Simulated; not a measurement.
# Sn4Ge: what a guessed cell relaxes into, part 2 of 2

The task: take a trial cell of Sn4Ge to zero force and stress.

DFT PBE, scalar-relativistic, plane waves, PAW.

## Step 4: Full relaxation

The end of the coarse run is made exact in the group found at a tolerance of 0.06 Å and reduced to its primitive cell.

Contents of input.yaml:

```yaml
crystal:
  lattice:
    - [1.7474834236, 1.008910025, 12.5371183884]
    - [-1.7474834236, 1.008910025, 12.5371183884]
    - [0.0, -2.01782005, 12.5371183884]
  atoms:
    - { symbol: Sn, position: [0.2998830677, 0.2998830677, 0.2998830677] }
    - { symbol: Sn, position: [0.8941165185, 0.8941165185, 0.8941165185] }
    - { symbol: Sn, position: [0.1058834815, 0.1058834815, 0.1058834815] }
    - { symbol: Sn, position: [0.7001169323, 0.7001169323, 0.7001169323] }
    - { symbol: Ge, position: [0.5, 0.5, 0.5] }
basis:
  ecutwfc: 420
kpoints:
  mp_grid: { grid: [12, 12, 12] }
hamiltonian:
  xc: pbe
scf:
  occupations: { method: gaussian, width: 0.1 }
output:
  forces: true
  stress: true
  eigenvalues: true
  write_density: true
  write_potential: true
  elf: true
  volumetric_format: npy
relax:
  adjacent_minimum: "off"
  f_tol: 0.01
  max_steps: 80
  cell: { stress_tol: 0.05 }
```

On the command line:

```
dft run input.yaml --threads 1 --pin off --max-ram 2560MiB --backend cpu --events-out ev --progress --plain --runs-dir out
```

Log:

```text
Warning: RAYON_NUM_THREADS=1 ignored (pool sized by the plan → 1); use --threads N
basis.fft_grid_basis auto: the FFT boxes are laid along the combinations [[1, -1, 0], [0, 1, 0], [0, -1, 1]] of the cell's own vectors, 3.495, 12.698 and 3.495 Å long. The dense box has 24×90×24 points. Along the cell's own vectors, as sized, it would have 90×90×90, 14.06 times as many. Of the 12 symmetry operations that the crystal satisfies within crystal.symmetry.tolerance (time reversal apart; of a slab, those that keep its plane) the dense box along the cell's own vectors carries 12, and the one as laid loses 8 of those. basis.fft_grid_basis: typed keeps the cell's own vectors: state it where this run's energies or levels are differenced outside the engine with another run's, or held beside a run that keeps those vectors. Those combinations have planes normal to reciprocal vector 3, as the cell's own vectors have. Each planar average written beside output.write_density, output.write_potential has a row for each plane of the box: 24. The volumetric files lie along those combinations, not along the cell's own vectors: a cube or XSF file states them, and fields.json those of NumPy files.
[... 9 set-up lines as earlier in the session ...]
Crystal: 5 atoms, lattice volume = 132.622 Å³
Basis set: ecut = 420 eV, 2573 PW (Γ), FFT grids on a1−a2, a2, −a2+a3, exchange–correlation on 48×180×48 points (8 copies of the dense FFT grid, shifted against one another)
Bands: 42, of which v1, the nominal top of the filled ones, is band 35 counted from 1 (34 counted from 0)
[... 2 set-up lines as earlier in the session ...]
k-points: 189 of 1728
[... 8 set-up lines as earlier in the session ...]
SCF iter   1: F=—  HF=-28391.098061 eV  |F-HF|=—  |Δ(HF+E_count)|=         —  Δρ=1.16e-3  dr2=6.57e-3  ethr=1.77e-3  ⟨swp⟩=8.0  Hψ=33314  notcnv=0
preconditioner: auto → Kerker (q_TF=auto, 2.453 Å⁻¹)  [metal: Δε(μ)=0.008 eV  Ē_g=19.531 eV  σ=0.100 eV  W_gap=0.04  n_scr=38 (ndim 8)  ℏωp=27.0 eV  f_vac=0.000  D(μ)=2.47/eV (n_scr^D=6)]
SCF iter   2: F=—  HF=-28391.094901 eV  |F-HF|=—  |Δ(HF+E_count)|=   3.16e-3  Δρ=8.27e-4  dr2=2.65e-3  ethr=9.39e-6  ⟨swp⟩=2.0  Hψ=15438  notcnv=0
SCF iter   3: F=—  HF=-28391.094748 eV  |F-HF|=—  |Δ(HF+E_count)|=   1.52e-4  Δρ=3.86e-4  dr2=9.08e-4  ethr=3.79e-6  ⟨swp⟩=1.0  Hψ=7596  notcnv=0
SCF iter   4: F=—  HF=-28391.094718 eV  |F-HF|=—  |Δ(HF+E_count)|=   3.00e-5  Δρ=1.97e-4  dr2=4.67e-5  ethr=1.30e-6  ⟨swp⟩=2.1  Hψ=9113  notcnv=0
SCF iter   5: F=—  HF=-28391.094695 eV  |F-HF|=—  |Δ(HF+E_count)|=   2.30e-5  Δρ=1.18e-4  dr2=1.41e-5  ethr=6.67e-8  ⟨swp⟩=2.7  Hψ=14413  notcnv=0
SCF iter   6: F=—  HF=-28391.094692 eV  |F-HF|=—  |Δ(HF+E_count)|=   3.70e-6  Δρ=4.02e-5  dr2=1.76e-6  ethr=2.01e-8  ⟨swp⟩=2.0  Hψ=14160  notcnv=0
SCF iter   7: F=—  HF=-28391.094691 eV  |F-HF|=—  |Δ(HF+E_count)|=   9.21e-7  Δρ=2.01e-5  dr2=3.38e-7  ethr=2.51e-9  ⟨swp⟩=2.0  Hψ=13600  notcnv=0
SCF iter   8: F=-28391.094691 eV  HF=-28391.094691 eV  |F-HF|=6.34e-8  |Δ(HF+E_count)|=   1.81e-7  Δρ=7.94e-6  dr2=4.99e-8  ethr=1.43e-10  ⟨swp⟩=12.7  Hψ=58789  notcnv=0
SCF 1 converged in 8 iterations: F = -28391.094691 eV  dr2 = 4.99e-8
relax step   1: F+E_penalty+E_count = -28391.09469051 eV  Δ(F+E_penalty+E_count) = +0.000e0 eV  max|allowed force component| = 2.006e-1 eV/Å  Δτ_max = 0.0000 Å  P = +0.234 GPa  Ω = 132.622 Å³  (8 SCF iters, dr2 threshold 1.00e-7 eV, accepted)
Crystal: 5 atoms, lattice volume = 133.015 Å³
Basis set: ecut = 420 eV, 2593 PW (Γ), FFT grids on a1−a2, a2, −a2+a3, exchange–correlation on 48×180×48 points (8 copies of the dense FFT grid, shifted against one another)
[... 2 set-up lines as earlier in the session ...]
iter 1 solved again at ethr=6.11e-6 eV; its pass at ethr=3.10e-3 eV (dr2=4.28e-3 eV) is discarded
SCF iter   1: F=—  HF=-28391.130926 eV  |F-HF|=—  |Δ(HF+E_count)|=         —  Δρ=1.18e-3  dr2=4.30e-3  ethr=6.11e-6  ⟨swp⟩=2.1  Hψ=47632  notcnv=0
preconditioner: auto → Kerker (q_TF=auto, 2.451 Å⁻¹)  [metal: Δε(μ)=0.002 eV  Ē_g=19.525 eV  σ=0.100 eV  W_gap=0.01  n_scr=38 (ndim 8)  ℏωp=26.9 eV  f_vac=0.000  D(μ)=2.85/eV (n_scr^D=8)]
SCF iter   2: F=—  HF=-28391.130557 eV  |F-HF|=—  |Δ(HF+E_count)|=   3.69e-4  Δρ=7.67e-4  dr2=2.05e-3  ethr=6.11e-6  ⟨swp⟩=1.0  Hψ=7938  notcnv=0
SCF iter   3: F=—  HF=-28391.130252 eV  |F-HF|=—  |Δ(HF+E_count)|=   3.06e-4  Δρ=1.13e-4  dr2=4.28e-5  ethr=2.93e-6  ⟨swp⟩=2.0  Hψ=8940  notcnv=0
SCF iter   4: F=—  HF=-28391.130251 eV  |F-HF|=—  |Δ(HF+E_count)|=   1.05e-6  Δρ=5.97e-5  dr2=9.42e-6  ethr=6.11e-8  ⟨swp⟩=2.0  Hψ=14496  notcnv=0
SCF iter   5: F=—  HF=-28391.130250 eV  |F-HF|=—  |Δ(HF+E_count)|=   8.99e-7  Δρ=2.29e-5  dr2=1.36e-6  ethr=1.35e-8  ⟨swp⟩=2.0  Hψ=14489  notcnv=0
SCF iter   6: F=-28391.130249 eV  HF=-28391.130249 eV  |F-HF|=1.16e-7  |Δ(HF+E_count)|=   5.89e-7  Δρ=9.60e-6  dr2=2.55e-7  ethr=7.14e-10  ⟨swp⟩=11.7  Hψ=60871  notcnv=0
SCF 2 converged in 6 iterations: F = -28391.130249 eV  dr2 = 2.55e-7
relax step   2: F+E_penalty+E_count = -28391.13024900 eV  Δ(F+E_penalty+E_count) = -3.556e-2 eV  max|allowed force component| = 5.568e-2 eV/Å  Δτ_max = 0.0459 Å  P = -0.139 GPa  Ω = 133.015 Å³  energy of the carried Pulay correction = -7.799e-5 eV  (6 SCF iters, dr2 threshold 5.00e-7 eV, accepted)
Crystal: 5 atoms, lattice volume = 132.152 Å³
Basis set: ecut = 420 eV, 2587 PW (Γ), FFT grids on a1−a2, a2, −a2+a3, exchange–correlation on 48×180×48 points (8 copies of the dense FFT grid, shifted against one another)
iter 1 solved again at ethr=3.01e-5 eV; its pass at ethr=3.10e-3 eV (dr2=2.11e-2 eV) is discarded
SCF iter   1: F=—  HF=-28391.150739 eV  |F-HF|=—  |Δ(HF+E_count)|=         —  Δρ=1.47e-3  dr2=2.10e-2  ethr=3.01e-5  ⟨swp⟩=2.0  Hψ=41676  notcnv=0
preconditioner: auto → Kerker (q_TF=auto, 2.454 Å⁻¹)  [metal: Δε(μ)=0.002 eV  Ē_g=19.551 eV  σ=0.100 eV  W_gap=0.01  n_scr=40 (ndim 8)  ℏωp=27.0 eV  f_vac=0.000  D(μ)=2.41/eV (n_scr^D=6)]
SCF iter   2: F=—  HF=-28391.149527 eV  |F-HF|=—  |Δ(HF+E_count)|=   1.21e-3  Δρ=9.31e-4  dr2=8.82e-3  ethr=3.00e-5  ⟨swp⟩=1.0  Hψ=7938  notcnv=0
SCF iter   3: F=—  HF=-28391.148666 eV  |F-HF|=—  |Δ(HF+E_count)|=   8.61e-4  Δρ=2.34e-4  dr2=1.10e-4  ethr=1.26e-5  ⟨swp⟩=1.6  Hψ=8313  notcnv=0
SCF iter   4: F=—  HF=-28391.148647 eV  |F-HF|=—  |Δ(HF+E_count)|=   1.87e-5  Δρ=1.05e-4  dr2=1.91e-5  ethr=1.57e-7  ⟨swp⟩=2.0  Hψ=14504  notcnv=0
SCF iter   5: F=—  HF=-28391.148647 eV  |F-HF|=—  |Δ(HF+E_count)|=   1.73e-7  Δρ=3.18e-5  dr2=3.95e-6  ethr=2.73e-8  ⟨swp⟩=2.0  Hψ=14429  notcnv=0
SCF iter   6: F=-28391.148646 eV  HF=-28391.148646 eV  |F-HF|=2.66e-7  |Δ(HF+E_count)|=   7.39e-7  Δρ=1.20e-5  dr2=4.79e-7  ethr=7.14e-10  ⟨swp⟩=9.4  Hψ=61834  notcnv=0
SCF 3 converged in 6 iterations: F = -28391.148646 eV  dr2 = 4.79e-7
relax step   3: F+E_penalty+E_count = -28391.14864618 eV  Δ(F+E_penalty+E_count) = -1.840e-2 eV  max|allowed force component| = 4.476e-2 eV/Å  Δτ_max = 0.0430 Å  P = -0.045 GPa  Ω = 132.152 Å³  energy of the carried Pulay correction = +9.348e-5 eV  (6 SCF iters, dr2 threshold 5.00e-7 eV, accepted)
[... 11 lines left out ...]
relax step   4: F+E_penalty+E_count = -28391.15199473 eV  Δ(F+E_penalty+E_count) = -3.349e-3 eV  max|allowed force component| = 2.349e-2 eV/Å  Δτ_max = 0.0116 Å  P = +0.135 GPa  Ω = 131.569 Å³  energy of the carried Pulay correction = +2.098e-4 eV  (6 SCF iters, dr2 threshold 1.45e-7 eV, accepted)
[... 11 lines left out ...]
relax step   5: F+E_penalty+E_count = -28391.15169236 eV  Δ(F+E_penalty+E_count) = +3.024e-4 eV  max|allowed force component| = 1.399e-2 eV/Å  Δτ_max = 0.0216 Å  P = -0.269 GPa  Ω = 132.680 Å³  energy of the carried Pulay correction = -1.162e-5 eV  (6 SCF iters, dr2 threshold 1.12e-7 eV, rejected (line search))
[... 14 lines left out ...]
relax step   6: F+E_penalty+E_count = -28391.15261976 eV  Δ(F+E_penalty+E_count) = -6.250e-4 eV  max|allowed force component| = 2.377e-3 eV/Å  Δτ_max = 0.0110 Å  P = +0.009 GPa  Ω = 131.904 Å³  energy of the carried Pulay correction = +1.428e-4 eV  (9 SCF iters, accepted)
[... 12 lines left out ...]
relax step   7: F+E_penalty+E_count = -28391.15267555 eV  Δ(F+E_penalty+E_count) = -5.579e-5 eV  max|allowed force component| = 1.881e-3 eV/Å  Δτ_max = 0.0020 Å  P = -0.005 GPa  Ω = 131.927 Å³  energy of the carried Pulay correction = +1.383e-4 eV  (8 SCF iters, accepted)
Basis set: ecut = 420 eV, 2583 PW (Γ), FFT grids on a1−a2, a2, −a2+a3, exchange–correlation on 48×192×48 points (8 copies of the dense FFT grid, shifted against one another)
[... 1 set-up line as earlier in the session ...]
iter 1 solved again at ethr=5.22e-7 eV; its pass at ethr=3.10e-3 eV (dr2=3.65e-4 eV) is discarded
SCF iter   1: F=—  HF=-28391.150339 eV  |F-HF|=—  |Δ(HF+E_count)|=         —  Δρ=6.10e-4  dr2=1.13e-5  ethr=5.22e-7  ⟨swp⟩=3.0  Hψ=50387  notcnv=0
preconditioner: auto → Kerker (q_TF=auto, 2.455 Å⁻¹)  [metal: Δε(μ)=0.011 eV  Ē_g=19.586 eV  σ=0.100 eV  W_gap=0.06  n_scr=40 (ndim 8)  ℏωp=27.0 eV  f_vac=0.000  D(μ)=2.88/eV (n_scr^D=8)]
SCF iter   2: F=—  HF=-28391.152218 eV  |F-HF|=—  |Δ(HF+E_count)|=   1.88e-3  Δρ=3.10e-4  dr2=2.94e-6  ethr=1.62e-8  ⟨swp⟩=2.1  Hψ=10010  notcnv=0
SCF iter   3: F=—  HF=-28391.152860 eV  |F-HF|=—  |Δ(HF+E_count)|=   6.42e-4  Δρ=1.02e-5  dr2=2.24e-8  ethr=4.20e-9  ⟨swp⟩=2.4  Hψ=11197  notcnv=0
SCF iter   4: F=—  HF=-28391.152860 eV  |F-HF|=—  |Δ(HF+E_count)|=   5.47e-7  Δρ=1.84e-6  dr2=2.57e-9  ethr=3.20e-11  ⟨swp⟩=2.0  Hψ=14535  notcnv=0
SCF iter   5: F=—  HF=-28391.152860 eV  |F-HF|=—  |Δ(HF+E_count)|=   2.21e-9  Δρ=5.64e-7  dr2=4.99e-10  ethr=3.67e-12  ⟨swp⟩=2.0  Hψ=14457  notcnv=0
SCF iter   6: F=—  HF=-28391.152860 eV  |F-HF|=—  |Δ(HF+E_count)|=  2.11e-10  Δρ=2.07e-7  dr2=1.10e-10  ethr=1.00e-12  ⟨swp⟩=1.0  Hψ=7938  notcnv=0
SCF iter   7: F=-28391.152860 eV  HF=-28391.152860 eV  |F-HF|=1.46e-11  |Δ(HF+E_count)|=  1.46e-11  Δρ=9.60e-8  dr2=1.46e-11  ethr=1.00e-12  ⟨swp⟩=6.3  Hψ=34680  notcnv=0
SCF 8 converged in 7 iterations: F = -28391.152860 eV  dr2 = 1.46e-11
relax step   8: F+E_penalty+E_count = -28391.15286033 eV  Δ(F+E_penalty+E_count) = -1.848e-4 eV  max|allowed force component| = 1.962e-3 eV/Å  Δτ_max = 0.0000 Å  P = -0.004 GPa  Ω = 131.927 Å³  stress off target by 1.21e-2 GPa  SCF on the basis re-selected at this cell (its energy is not comparable with the rows above)  (7 SCF iters)
basis re-selected at this cell: Δ(F+E_penalty+E_count) = -1.848e-4 eV, ΔP = +0.001 GPa vs the last step (what re-selecting the basis moved, of the pressure what is left beyond the Pulay correction that the steps carried, after the strain that the cell walked since its last selection, with what the two solves' SCF thresholds leave and, on support functions, any second-order correction that the steps lacked; it is no measure of the basis error at this ecutwfc). The dense FFT grid was sized anew with the basis: this SCF ran on 24×96×24 points, the steps before it on 24×90×24, so part of this shift can come from that change (see relax.cell in the input reference). This SCF's stress stands 1.21e-2 GPa from its target on what of the cell is left free (relax.cell.stress_tol is 5.00e-2 GPa) and its largest allowed force component is 1.96e-3 eV/Å (relax.f_tol is 1.00e-2 eV/Å): within both
SCF converged after 7 iterations
Free energy (F): -28391.152860 eV
Harris-Foulkes:  -28391.152860 eV  (|F-HF|=1.46e-11)
Internal energy: -28391.138481 eV  (E = F + TS)
E sigma→0 (E₀):  -28391.145671 eV
Entropy (-TS):   -0.014379 eV (-2.876 meV/atom)
Fermi energy:    10.488114 eV
--- Per-component energies (eV) ---
  E_band       = -469.078155
  E_kinetic    = 852.032220
  E_local      = -5742.348209  (includes V_loc(G=0)·N_el)
  E_nonlocal   = 283.276873
  E_hartree    = 3150.725290
  E_xc         = -1606.567742
  E_vxc        = -448.806874  (∫ρ·V_xc dr)
  E_paw        = -18553.777817  (= ΣΔE_a)
  E_vpaw       = -1714.683041  (= ΣTr[D̂ρ^β])
  E_aug_tail   = 0.000334  (compensation charges beyond the density's cutoff)
  E_ewald      = -6774.479430
  E_smearing   = -0.014379  (= −TS)
  E_closure    = 0.000000  (closes the sum)
  Σ components = -28391.152860   (vs F -28391.152860, Δ=0.00e0)
--- Forces (eV/Å), atoms counted from 1 ---
  atom   1  Sn     0.00000000    -0.00000000    -0.00009498
  atom   2  Sn    -0.00000000     0.00000000    -0.00196219
  atom   3  Sn     0.00000000    -0.00000000     0.00196219
  atom   4  Sn    -0.00000000     0.00000000     0.00009498
  atom   5  Ge     0.00000000     0.00000000    -0.00000000
  max |Σ_I F_I| component: 1.45e-19 eV/Å
--- Stress (GPa, compression-positive) ---
       -0.011350      -0.000000       0.000000
       -0.000000      -0.011350      -0.000000
        0.000000      -0.000000       0.012110
  P = ⅓ Tr σ = -0.0035 GPa (-0.035 kbar)
--- Band table (eV; the first three rows and the last of 189) ---
  k-point 0: bands = ["-14.3074", "-14.3074", "-14.2981", "-14.2863", "-14.2863", "-11.1228", "-11.1206", "-11.1066", "-11.1066", "-11.1065", "-11.1065", "-11.0836", "-11.0817", "-11.0807", "-11.0807", "-11.0784", "-11.0784", "-11.0398", "-11.0398", "-11.0146", "-11.0146", "-10.9834", "-10.9834", "-10.9734", "-10.9734", "-0.9460", "0.0230", "0.2415", "2.4769", "2.8323", "7.5580", "7.6505", "13.4354", "13.5031", "14.8085", "14.8085", "16.3815", "16.3815", "17.0256", "17.0256", "17.1066", "17.1066"]
  k-point 1: bands = ["-14.3077", "-14.3056", "-14.2970", "-14.2872", "-14.2865", "-11.1232", "-11.1184", "-11.1082", "-11.1038", "-11.0992", "-11.0974", "-11.0842", "-11.0820", "-11.0760", "-11.0730", "-11.0727", "-11.0697", "-11.0429", "-11.0404", "-11.0169", "-11.0150", "-10.9877", "-10.9843", "-10.9786", "-10.9731", "-0.8244", "0.1393", "0.3771", "2.5773", "2.9688", "7.5789", "7.8662", "13.2552", "13.5616", "14.0010", "14.4528", "15.2018", "15.4951", "15.9640", "16.3295", "16.6986", "16.8820"]
  k-point 2: bands = ["-14.3088", "-14.3006", "-14.2938", "-14.2898", "-14.2871", "-11.1349", "-11.1165", "-11.1077", "-11.0935", "-11.0897", "-11.0837", "-11.0826", "-11.0729", "-11.0685", "-11.0558", "-11.0544", "-11.0466", "-11.0419", "-11.0340", "-11.0204", "-11.0155", "-10.9982", "-10.9916", "-10.9862", "-10.9727", "-0.4611", "0.4917", "0.7802", "2.8836", "3.3668", "7.7822", "8.3471", "11.6953", "12.7799", "13.1639", "13.5601", "13.7373", "14.4132", "14.7224", "14.9632", "15.3802", "15.7940"]
  k-point 188: bands = ["-14.3074", "-14.3074", "-14.2981", "-14.2863", "-14.2863", "-11.1228", "-11.1206", "-11.1066", "-11.1066", "-11.1066", "-11.1066", "-11.0837", "-11.0817", "-11.0811", "-11.0811", "-11.0780", "-11.0780", "-11.0398", "-11.0398", "-11.0144", "-11.0144", "-10.9841", "-10.9841", "-10.9729", "-10.9729", "-0.8920", "-0.3433", "1.1257", "1.2572", "3.8666", "5.9732", "10.2361", "10.4493", "14.8080", "14.8080", "16.3294", "16.4951", "16.4951", "16.6513", "16.6513", "17.0067", "17.6149"]
--- Relaxed structure (7 steps of the walk, 6 accepted, 1 SCFs on fresh bases) ---
  F+E_penalty+E_count = -28391.15286033 eV   max|allowed force component| = 1.962e-3 eV/Å   (the final SCF, on the basis selected at the relaxed cell)
  cell:  # Å, volume = 131.9270 Å³
    - [1.690321974529268, 0.9759078470116136, 13.329203167533072]
    - [-1.690321974529268, 0.9759078470116136, 13.329203167533072]
    - [1.4136342169208494e-17, -1.9518156940232272, 13.329203167533072]
  atoms:
    - { symbol: Sn, position: [0.29850588029956293, 0.29850588029956293, 0.29850588029956293] }
    - { symbol: Sn, position: [0.8943609739439202, 0.8943609739439202, 0.8943609739439202] }
    - { symbol: Sn, position: [0.10563902605607964, 0.10563902605607964, 0.10563902605607964] }
    - { symbol: Sn, position: [0.7014941197004372, 0.7014941197004372, 0.7014941197004372] }
    - { symbol: Ge, position: [0.5, 0.5, 0.5] }
```

Wall time 3 min (1 thread of AMD EPYC 9R45 (Zen 5), shared host); peak memory 1 GiB.

The steps of the relaxation:

```
step  energy from step 1 (eV/cell)  largest force component (eV/Å)  pressure (GPa)  volume (Å³)
   1                        0.0000                          0.2006            0.23       132.62
   2                       -0.0356                          0.0557           -0.14       133.01
   3                       -0.0540                          0.0448           -0.05       132.15
   4                       -0.0573                          0.0235            0.13       131.57
   5                       -0.0570                          0.0140           -0.27       132.68
   6                       -0.0579                          0.0024            0.01       131.90
   7                       -0.0580                          0.0019            0.00       131.93
   8                       -0.0582                          0.0020            0.00       131.93
```

Step 1 is the start. Step 8 repeats the geometry before it on a plane-wave basis chosen anew for that cell, so its energy need not be comparable with the rows above. Step 5 was tried and not accepted.

Lengths and angles in the start's conventional setting:

|  | before | after | change |
| --- | --- | --- | --- |
| a (Å) | 3.495 | 3.381 | -3.3 % |
| b (Å) | 3.495 | 3.381 | -3.3 % |
| c (Å) | 37.611 | 39.988 | +6.3 % |
| volume (Å³/atom) | 26.52 | 26.39 | -0.5 % |
| shortest distance (Å) | 3.049 | 3.125 | +2.5 % |
| space group (0.01 Å) | R-3m | R-3m | same |

Forces and stress were held to the start's 12 operations: a distortion of lower symmetry was not tested.

The maps below are laid out on this run's own conventional cell (a, b, c = 3.381, 3.381, 39.988 Å).

Density in a lattice plane of the grid's cell (edges 3.38 and 39.99 Å, at 0.000 of the third edge), which holds Sn and Ge.

Ten even steps from ' ' (0.05 e/Å³) to '@' (50.16 e/Å³):
```
            
::          
            
            
            
--          
            
            
            
@@          
            
            
            
--          
            
            
            
::          
            
            
```
Columns run along the first of these edges and rows up along the second, over one cell in 6 and 20 even steps from the bottom left corner. Atoms in the plane (fractional): Sn at (0.00, 0.30), Sn at (0.00, 0.89), Sn at (0.00, 0.11), Sn at (0.00, 0.70), Ge at (0.00, 0.50).

ELF in the same plane.

Ten even steps from ' ' (0.00) to '@' (0.45):
```
==**######**
  --##**##--
++**@@@@@@**
::--**##**--
++++######++
  ::##**##::
++**######**
..--++**++--
++**######**
==++@@++@@++
++**######**
..--++**++--
++**######**
  ::##**##::
++++######++
::--**##**--
++**@@@@@@**
  --##**##--
==**######**
..--++**++--
```
Columns run along the first of these edges and rows up along the second, over one cell in 6 and 20 even steps from the bottom left corner. Atoms in the plane (fractional): Sn at (0.00, 0.30), Sn at (0.00, 0.89), Sn at (0.00, 0.11), Sn at (0.00, 0.70), Ge at (0.00, 0.50).

Both are smooth fields of the valence electrons: close to the nuclei they are not physical.

Maxima of ELF outside the ion cores: 0.47 on the Ge–Sn line, 1.2 Å from Ge; 0.47 beside Ge, off the lines to its neighbours, 1.2 Å from Ge.

## Step 5: The same system, input altered

Contents of input.yaml:

```yaml
crystal:
  lattice:
    - [1.6903219745, 0.975907847, 13.3292031675]
    - [-1.6903219745, 0.975907847, 13.3292031675]
    - [0.0, -1.951815694, 13.3292031675]
  atoms:
    - { symbol: Sn, position: [0.2985058803, 0.2985058803, 0.2985058803] }
    - { symbol: Sn, position: [0.8943609739, 0.8943609739, 0.8943609739] }
    - { symbol: Sn, position: [0.1056390261, 0.1056390261, 0.1056390261] }
    - { symbol: Sn, position: [0.7014941197, 0.7014941197, 0.7014941197] }
    - { symbol: Ge, position: [0.5, 0.5, 0.5] }
basis:
  ecutwfc: 420
kpoints:
  mp_grid: { grid: [0, 12, 12] }
hamiltonian:
  xc: pbe
scf:
  occupations: { method: gaussian, width: 0.1 }
  max_iter: 100
output:
  forces: true
  eigenvalues: true
  stress: true
```

On the command line:

```
dft run input.yaml --threads 1 --pin off --max-ram 2560MiB --backend cpu --events-out ev --progress --plain --runs-dir out
```

Log:

```text
Error: invalid value for `kpoints.mp_grid.grid`: each dimension must be in 1..=255
```

It took 0.05 s on 1 thread of AMD EPYC 9R45 (Zen 5), shared host; peak memory 0.092 GiB.

## Step 6: Why it ended so

Nothing was computed: the input was turned down at the start. The line that matters: «invalid value for `kpoints.mp_grid.grid`: each dimension must be in 1..=255»

The suspect setting: kpoints.mp_grid.grid is [0, 12, 12]. The mesh can't be built from what was typed.

What to do: set kpoints.mp_grid.grid to [12, 12, 12].

## Step 7: What came out

This closing draws on all 2 parts.

| quantity | value |
| --- | --- |
| symmetry at the end (tolerance 0.05 Å) | space group R-3m (No. 166) |
| conventional cell | a = 3.381 Å, b = 3.381 Å, c = 39.988 Å, α = 90.00°, β = 90.00°, γ = 120.00° |
| volume | 26.39 Å³/atom |
| energy over the elements, grey Sn | +0.14 eV/atom |
| gap on the mesh | none (metal) |

The space group R-3m (No. 166) is kept, at nearly the size of the first guess. The formation energy is positive, so the separate elements lie lower. No finished test with a distortion of lower symmetry is shown, so the end may be a saddle point.
